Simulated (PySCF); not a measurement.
# C₅H₇NO: excited-state relaxation

Wanted: excited-state relaxation for C₅H₇NO (`C=C/C=C(\N)C=O`).

Programs: PySCF 2.14.0, with routines of our own; each step states its level. All values are computed. Atoms count from 0.

## 1. The starting structure

14 atoms, charge 0, multiplicity 1; geometry from: GFN2-xTB.

## 2. Geometry optimisation at B3LYP/cc-pVDZ

What the job is given:

```
{"job": {"xc": "B3LYP", "basis": "cc-pVDZ", "grid": 1, "kind": "geom"}, "charge": 0, "multiplicity": 1}
C      2.685629     0.270289     0.227990
C      1.488481    -0.156046    -0.182595
C      0.252811     0.330622     0.349891
C     -0.992507    -0.084362    -0.012712
N     -1.289776    -1.083385    -0.898987
C     -2.167623     0.533933     0.607787
O     -3.308193     0.276996     0.295841
H      2.781502     1.013348     1.002028
H      3.600379    -0.110692    -0.190569
H      1.434846    -0.912170    -0.955241
H      0.323078     1.098964     1.106407
H     -0.611239    -1.354602    -1.587889
H     -2.261369    -1.120041    -1.170340
H     -1.936698     1.281739     1.386222
```

The run is started by

```bash
$ OMP_NUM_THREADS=1 python excited_run.py task.json out
```

The driver reads the jobs from task.json and runs them one after another.

What it wrote:

```text
step   0  E = -324.70023982  max force = 0.012698
step   1  E = -324.70221676  max force = 0.001546
step   2  E = -324.70220605  max force = 0.002494
step   3  E = -324.70227515  max force = 0.001037
step   4  E = -324.70226874  max force = 0.001333
step   5  E = -324.70229711  max force = 0.000603
step   6  E = -324.70230325  max force = 0.001082
step   7  E = -324.70233036  max force = 0.000479
step   8  E = -324.70234582  max force = 0.000597
step   9  E = -324.70235037  max force = 0.000489
step  10  E = -324.70235494  max force = 0.000236
optimisation converged
```

Run time: 57 s. Hardware: 1 thread of Arm Neoverse V1, shared host; peak memory 0.53 GiB.

Relaxation path:

```csv
step,energy from step 0 (eV),largest force component (eV/Å)
0,0.0000,0.6530
1,-0.0538,0.0795
2,-0.0535,0.1282
3,-0.0554,0.0533
4,-0.0552,0.0685
5,-0.0560,0.0310
6,-0.0561,0.0556
7,-0.0569,0.0246
8,-0.0573,0.0307
9,-0.0574,0.0251
10,-0.0576,0.0121
```

Close pairs (by a distance rule), those that changed most:

```csv
bond,before (Å),after (Å),change (Å)
C0–H7,1.077,1.094,+0.017
C0–H8,1.076,1.092,+0.016
C1–C2,1.431,1.445,+0.014
C3–C5,1.466,1.480,+0.014
C1–H9,1.082,1.096,+0.014
C2–H10,1.081,1.094,+0.014
C0–C1,1.335,1.348,+0.013
C5–H13,1.104,1.116,+0.012
```

The final coordinates are the input of the step that follows.

```csv
at the end point,value
point group (found at 0.08 Å tolerance),C1
"rotational constants (GHz, main isotopes)","8.230, 1.295, 1.121"
dipole moment (D),2.35
```

## 3. Excited-state relaxation: TDDFT B3LYP/cc-pVDZ

What the job is given:

```
{"job": {"kind": "xopt", "state": "S1", "method": "TDDFT", "freq": false, "xc": "B3LYP", "basis": "cc-pVDZ", "grid": 1}, "charge": 0, "multiplicity": 1}
C      2.746909     0.399954     0.393874
C      1.540305    -0.080995     0.033367
C      0.276068     0.406325     0.536308
C     -0.961620    -0.027971     0.152272
N     -1.259103    -1.012857    -0.767479
C     -2.144686     0.579472     0.801651
O     -3.287827     0.299970     0.487565
H      2.841581     1.224984     1.106111
H      3.670120    -0.018828    -0.010719
H      1.507292    -0.913903    -0.678743
H      0.305080     1.189369     1.299850
H     -0.625614    -1.129549    -1.549876
H     -2.242987    -1.009490    -1.029367
H     -1.917128     1.322568     1.603007
```

Level: TDDFT B3LYP/cc-pVDZ excited-state geometry optimisation, gas phase.

What it wrote:

```text
final grid: 53504 points
cycle   1  E = -324.5500461731  dE =  1.011e+00  |g| = 8.468e-01  |ddm| = 7.397e+00
cycle   2  E = -323.9595962020  dE =  5.904e-01  |g| = 1.877e+00  |ddm| = 3.642e+00
cycle   3  E = -324.6875871151  dE = -7.280e-01  |g| = 2.291e-01  |ddm| = 2.662e+00
cycle   4  E = -324.6985514878  dE = -1.096e-02  |g| = 1.153e-01  |ddm| = 5.497e-01
cycle   5  E = -324.7014805384  dE = -2.929e-03  |g| = 5.600e-02  |ddm| = 2.463e-01
cycle   6  E = -324.7023158230  dE = -8.353e-04  |g| = 1.219e-02  |ddm| = 9.709e-02
cycle   7  E = -324.7023506118  dE = -3.479e-05  |g| = 4.167e-03  |ddm| = 2.054e-02
cycle   8  E = -324.7023544956  dE = -3.884e-06  |g| = 1.284e-03  |ddm| = 6.605e-03
cycle   9  E = -324.7023548691  dE = -3.735e-07  |g| = 5.152e-04  |ddm| = 2.475e-03
cycle  10  E = -324.7023549376  dE = -6.854e-08  |g| = 1.083e-04  |ddm| = 8.534e-04
cycle  11  E = -324.7023549396  dE = -1.950e-09  |g| = 5.939e-05  |ddm| = 2.399e-04
cycle  12  E = -324.7023549403  dE = -7.514e-10  |g| = 6.972e-06  |ddm| = 9.039e-05
converged SCF energy = -324.7023549403

vertical S1 at the ground-state geometry: 3.7643 eV
step    E(state)/Eh    max force   excitation/eV  root
  0    -324.55795289   0.073762     3.8658      1
  1    -324.57195364   0.008254     3.3609      1
  2    -324.57275295   0.010625     3.2659      1
  3    -324.57358992   0.009163     3.1270      1
  4    -324.57412571   0.006859     3.1477      1
  5    -324.57468999   0.006633     3.1069      1
  6    -324.57541583   0.004994     2.9548      1
  7    -324.57729434   0.023958     1.4903      1
  8    -324.48241712   0.096808     1.6730      1
  9    -324.55886361   0.098896     0.9002      1
 10    -324.58037378   0.041016     0.9148      1
 11    -324.58571698   0.016967     0.9176      1
 12    -324.55685864   0.120751     0.7999      1
 13    -324.58721555   0.080617     0.4715      1
optimisation not converged (near crossing with ground state)
```

It took 3 min on 1 thread of Arm Neoverse V1, shared host; peak memory 0.72 GiB.

**What went wrong.** The excited state lay within 0.8 eV of the ground state, the driver's bar for a possible crossing, so it stopped. Cure: use a multireference or spin-flip method there. Numbers from the part that failed are no properties of the molecule.

## 4. Excited-state relaxation: UKS B3LYP/cc-pVDZ

The job, as its differences from that of step 3:

```diff
@@ -1,2 +1,2 @@
-{"job": {"kind": "xopt", "state": "S1", "method": "TDDFT", "freq": false, "xc": "B3LYP", "basis": "cc-pVDZ", "grid": 1}, "charge": 0, "multiplicity": 1}
+{"job": {"kind": "xopt", "state": "T1", "method": "UKS", "freq": false, "xc": "B3LYP", "basis": "cc-pVDZ", "grid": 1}, "charge": 0, "multiplicity": 1}
 C      2.746909     0.399954     0.393874
```

Method: UKS B3LYP/cc-pVDZ excited-state geometry optimisation, gas phase.

What it wrote:

```text
final grid: 53504 points
cycle   1  E = -324.5500461731  dE =  1.011e+00  |g| = 8.468e-01  |ddm| = 7.397e+00
cycle   2  E = -323.9595962020  dE =  5.904e-01  |g| = 1.877e+00  |ddm| = 3.642e+00
cycle   3  E = -324.6875871151  dE = -7.280e-01  |g| = 2.291e-01  |ddm| = 2.662e+00
cycle   4  E = -324.6985514878  dE = -1.096e-02  |g| = 1.153e-01  |ddm| = 5.497e-01
cycle   5  E = -324.7014805384  dE = -2.929e-03  |g| = 5.600e-02  |ddm| = 2.463e-01
cycle   6  E = -324.7023158230  dE = -8.353e-04  |g| = 1.219e-02  |ddm| = 9.709e-02
cycle   7  E = -324.7023506118  dE = -3.479e-05  |g| = 4.167e-03  |ddm| = 2.054e-02
cycle   8  E = -324.7023544956  dE = -3.884e-06  |g| = 1.284e-03  |ddm| = 6.605e-03
cycle   9  E = -324.7023548691  dE = -3.735e-07  |g| = 5.152e-04  |ddm| = 2.475e-03
cycle  10  E = -324.7023549376  dE = -6.854e-08  |g| = 1.083e-04  |ddm| = 8.534e-04
cycle  11  E = -324.7023549396  dE = -1.950e-09  |g| = 5.939e-05  |ddm| = 2.399e-04
cycle  12  E = -324.7023549403  dE = -7.514e-10  |g| = 6.972e-06  |ddm| = 9.039e-05
converged SCF energy = -324.7023549403

vertical T1 at the ground-state geometry: 2.1576 eV
step    E(state)/Eh    max force   <S^2>
  0    -324.61414023   0.137504    2.0180
  1    -324.64047182   0.008112    2.0227
  2    -324.63982094   0.008884    2.0227
  3    -324.64104745   0.004063    2.0231
  4    -324.64123840   0.002520    2.0231
  5    -324.64152244   0.001320    2.0231
  6    -324.64170144   0.002809    2.0235
  7    -324.64194353   0.004755    2.0252
  8    -324.64205737   0.002386    2.0259
  9    -324.64208884   0.002086    2.0267
 10    -324.64212335   0.000619    2.0269
 11    -324.64213239   0.000415    2.0270
optimisation converged
vertical emission 0.9530 eV, adiabatic 1.6387 eV, Stokes shift 1.2046 eV, reorganisation 0.5189 (excited) and 0.6857 eV (ground)
```

Run time: 2 min. Hardware: 1 thread of Arm Neoverse V1, shared host; peak memory 0.62 GiB.

Key values:

```
                                     quantity    value
vertical gap at the ground-state geometry, T1  2.16 eV
                         adiabatic energy, T1  1.64 eV
     vertical gap at the relaxed geometry, T1  0.95 eV
               difference of the two gaps, T1  1.20 eV
                    geometry moved (RMSD), T1  0.314 Å
```

Bonds of the start that changed most:

```
 bond  start (Å)  end (Å)
C2–C3      1.367    1.470
C1–C2      1.445    1.382
C0–C1      1.348    1.402
C3–C5      1.480    1.432
C5–O6      1.218    1.249
C3–N4      1.380    1.361
```

Mulliken spin populations:

C0 0.72; C1 -0.15; C2 0.50; C3 0.37; N4 0.26; C5 0.06; O6 0.32; H7 -0.03; H8 -0.03; H9 0.00; H10 -0.02; H11 0.00; H12 -0.01; H13 -0.01

## 5. Results

| quantity | value |
| --- | --- |
| point group | C1 |
| rotational constants (main isotopes) | 8.23, 1.30, 1.12 GHz |
| vertical gap at the ground-state geometry, T1 (step 4, UKS B3LYP/cc-pVDZ) | 2.16 eV |
| adiabatic energy, T1 (step 4, UKS B3LYP/cc-pVDZ) | 1.64 eV |
| vertical gap at the relaxed geometry, T1 (step 4, UKS B3LYP/cc-pVDZ) | 0.95 eV |
| difference of the two gaps, T1 (step 4, UKS B3LYP/cc-pVDZ) | 1.20 eV |
| runs | 1 failed, 0 ended on unsound input |

The optimisation took 10 steps and gained 0.058 eV; among the close pairs (by a distance rule), C0–H7 changed most, from 1.077 to 1.094 Å. In step 4 the harmonic model is doubtful. Where no frequencies were run, the relaxed excited state may be a saddle. In step 4 (excited-state relaxation), among the bonds C2–C3 changes most, from 1.367 to 1.470 Å. The atoms move far more than that, so angles or torsions carry the main change.
